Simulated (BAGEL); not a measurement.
# AlBrCl2 (AlCl2Br): PBE0/aug-cc-pVDZ (density fitting with qzvpp-jkfit)

Aim: the energy change on altering one bond length of AlBrCl2 (AlCl2Br) at PBE0/aug-cc-pVDZ (density fitting with qzvpp-jkfit), from 2 runs. 

Program for the calculation: BAGEL 1.2.2.

5 further runs of the same task are left out: 2 for a known fault of the program, 1 that didn't finish, 2 set aside as unsound or not needed.

## (1) Starting point

The species is AlBrCl2 (4 atoms), meant as a singlet with charge 0. As SMILES, `[Cl][Al]([Cl])[Br]`. Geometry: a GFN2-xTB relaxation, a rough one for these elements and not checked as a minimum.

Bond lengths: Al1–Cl2 2.022 Å, Al1–Cl3 2.022 Å, Al1–Br4 2.255 Å. Angles: Cl2–Al1–Cl3 124.4°, Cl2–Al1–Br4 117.8°, Cl3–Al1–Br4 117.8°.

## (2) A single-point energy at PBE0/aug-cc-pVDZ (density fitting with qzvpp-jkfit)

The input, input.json:

```json
{ "bagel": [

{
  "title": "molecule",
  "basis": "aug-cc-pvdz.json",
  "df_basis": "qzvpp-jkfit",
  "angstrom": true,
  "geometry": [
    { "atom": "Al", "xyz": [    0.046930,    0.079720,   -0.000700 ] },
    { "atom": "Cl", "xyz": [    2.066630,   -0.024840,    0.012910 ] },
    { "atom": "Cl", "xyz": [   -1.008170,    1.804090,   -0.017320 ] },
    { "atom": "Br", "xyz": [   -1.105390,   -1.858970,    0.005120 ] }
  ]
},
{ "title": "ks", "xc_func": "pbe0" },
{ "title": "print", "file": "orbitals.molden", "orbitals": true }

]}
```

The basis set aug-cc-pVDZ is read from a file made from the Basis Set Exchange's data (not shown).

Launch:

```sh
$ BAGEL_NUM_THREADS=1 BAGEL input.json > input.out
```

The log of the run:

```text
* using 1 threads per process

  ===============================================================
  ===============================================================

  *** Geometry ***

  { "atom" : "Al", "xyz" : [      0.088685,      0.150649,     -0.001323 ] },
  { "atom" : "Cl", "xyz" : [      3.905365,     -0.046941,      0.024396 ] },
  { "atom" : "Cl", "xyz" : [     -1.905165,      3.409236,     -0.032730 ] },
  { "atom" : "Br", "xyz" : [     -2.088884,     -3.512944,      0.009675 ] },

  Number of auxiliary basis functions:      650

  Since a DF basis is specified, we compute 2- and 3-index integrals:
    o Being stored without compression. Storage requirement is 0.071 GB

  Number of basis functions:      117
  Number of electrons      :       82

    * METHOD: MOLECULE                             0.47

  *** Kohn-Sham DFT ***

    * Removing 6851 points whose weight is below 1.00e-10
    * Grid points: 52773

  === Nuclear Repulsion ===
   437.0330346859

       - DIIS with orbital gradients will be used.

  === KS iteration (pbe0 / aug-cc-pvdz.json) ===
      0      -3680.03767929          0.07837712           0.55
      1      -3365.27934383          0.16354105           0.53
      2      -3397.92724887          0.10391967           0.54
      3      -3700.91575568          0.06608832           0.53
      4      -3733.87869778          0.04677619           0.53
      5      -3736.07760094          0.02133343           0.56
      6      -3735.87173823          0.02289023           0.56
      7      -3736.28811968          0.01259306           0.57
      8      -3736.45494840          0.00238353           0.57
      9      -3736.46173179          0.00047681           0.58
     10      -3736.46197847          0.00009900           0.57
     11      -3736.46198709          0.00003862           0.58
     12      -3736.46198874          0.00000784           0.57
     13      -3736.46198880          0.00000066           0.58
     14      -3736.46198880          0.00000025           0.56
     15      -3736.46198880          0.00000013           0.55
     16      -3736.46198880          0.00000003           0.57
     17      -3736.46198880          0.00000001           0.56
     18      -3736.46198880          0.00000000           0.54
    * SCF iteration converged.

    * Permanent dipole moment:
           (   -0.081592,    -0.140678,     0.001298) a.u.

    * METHOD: KS                                  10.91

    * METHOD: PRINT                                0.02

  ===============================================================
```

Wall time 12 s (1 thread of Arm Neoverse V2, shared host); peak memory 0.41 GiB.

## (3) The distorted shape at the same level

The input, input.json:

```json
{ "bagel": [

{
  "title": "molecule",
  "basis": "aug-cc-pvdz.json",
  "df_basis": "qzvpp-jkfit",
  "angstrom": true,
  "geometry": [
    { "atom": "Al", "xyz": [       0.574461,      -0.782434,       0.007610 ] },
    { "atom": "Cl", "xyz": [       2.594161,      -0.886994,       0.021220 ] },
    { "atom": "Cl", "xyz": [      -1.008170,       1.804090,      -0.017320 ] },
    { "atom": "Br", "xyz": [      -0.577859,      -2.721124,       0.013430 ] }
  ]
},

{ "title": "ks", "xc_func": "pbe0", "charge": 0 },

{ "title": "print", "file": "orbitals.molden", "orbitals": true }

]}
```

The basis set aug-cc-pVDZ is read from a file made from the Basis Set Exchange's data (not shown).

Launch:

```sh
$ BAGEL_NUM_THREADS=1 BAGEL input.json > input.out
```

The log of the run:

```text
* using 1 threads per process

  ===============================================================
  ===============================================================

  *** Geometry ***

  { "atom" : "Al", "xyz" : [      1.085574,     -1.478586,      0.014381 ] },
  { "atom" : "Cl", "xyz" : [      4.902254,     -1.676176,      0.040100 ] },
  { "atom" : "Cl", "xyz" : [     -1.905165,      3.409236,     -0.032730 ] },
  { "atom" : "Br", "xyz" : [     -1.091995,     -5.142179,      0.025379 ] },

  Number of auxiliary basis functions:      650

  Since a DF basis is specified, we compute 2- and 3-index integrals:
    o Being stored without compression. Storage requirement is 0.071 GB

  Number of basis functions:      117
  Number of electrons      :       82

    * METHOD: MOLECULE                             0.49

  *** Kohn-Sham DFT ***

    * Removing 6115 points whose weight is below 1.00e-10
    * Grid points: 53509

  === Nuclear Repulsion ===
   392.3565931696

       - DIIS with orbital gradients will be used.

  === KS iteration (pbe0 / aug-cc-pvdz.json) ===
      0      -3677.03539558          0.07692284           0.55
      1      -3325.03586015          0.16230713           0.55
      2      -3467.72437960          0.04585250           0.56
      3      -3315.02399864          0.12067765           0.54
      4      -3516.32084650          0.09357069           0.54
      5      -3518.84093223          0.09744417           0.54
      6      -3518.84090736          0.09744418           0.54
      7      -3517.57574557          0.09614984           0.55
      8      -3468.87856726          0.05125833           0.54
      9      -3520.95955832          0.10523682           0.54
     10      -3518.13179012          0.09794636           0.54
     11      -3667.12153889          0.05729643           0.54
     12      -3714.14847088          0.07077562           0.54
     13      -3674.18842214          0.09064807           0.54
     14      -3535.42969765          0.08545709           0.55
     15      -3688.66186776          0.11370370           0.56
[... 13 lines of this table left out ...]
     29      -3736.37453055          0.00000936           0.54
     30      -3736.37453068          0.00000168           0.53
     31      -3736.37453069          0.00000130           0.53
     32      -3736.37453069          0.00000040           0.53
     33      -3736.37453069          0.00000007           0.53
     34      -3736.37453069          0.00000004           0.53
     35      -3736.37453069          0.00000002           0.54
     36      -3736.37453069          0.00000000           0.54
    * SCF iteration converged.

    * Permanent dipole moment:
           (   -0.936951,     1.475780,    -0.013765) a.u.

    * METHOD: KS                                  20.36

    * METHOD: PRINT                                0.02

  ===============================================================
```

Run time: 21 s. Hardware: 1 thread of Arm Neoverse V2, shared host; peak memory 0.42 GiB.

## (4) What came out

At PBE0/aug-cc-pVDZ (density fitting with qzvpp-jkfit):

| quantity | value |
| --- | --- |
| first shape: total energy | -3736.46199 Eh |
| first shape: dipole moment | 0.41 D |
| first shape: HOMO energy | -8.81 eV |
| first shape: LUMO energy | -1.47 eV |
| first shape: HOMO–LUMO gap | 7.34 eV |
| distorted shape: total energy | -3736.37453 Eh |
| distorted shape: dipole moment | 4.44 D |
| distorted shape: HOMO energy | -7.99 eV |
| distorted shape: LUMO energy | -4.12 eV |
| distorted shape: HOMO–LUMO gap | 3.87 eV |
| energy change with the Al1–Cl3 bond stretched from 2.022 to 3.032 Å | 2.380 eV |

**Reading.** With the Al1–Cl3 bond stretched from 2.022 to 3.032 Å the energy rises by 2.38 eV (230 kJ/mol). The first shape isn't relaxed at this level, so the change isn't measured from a minimum.
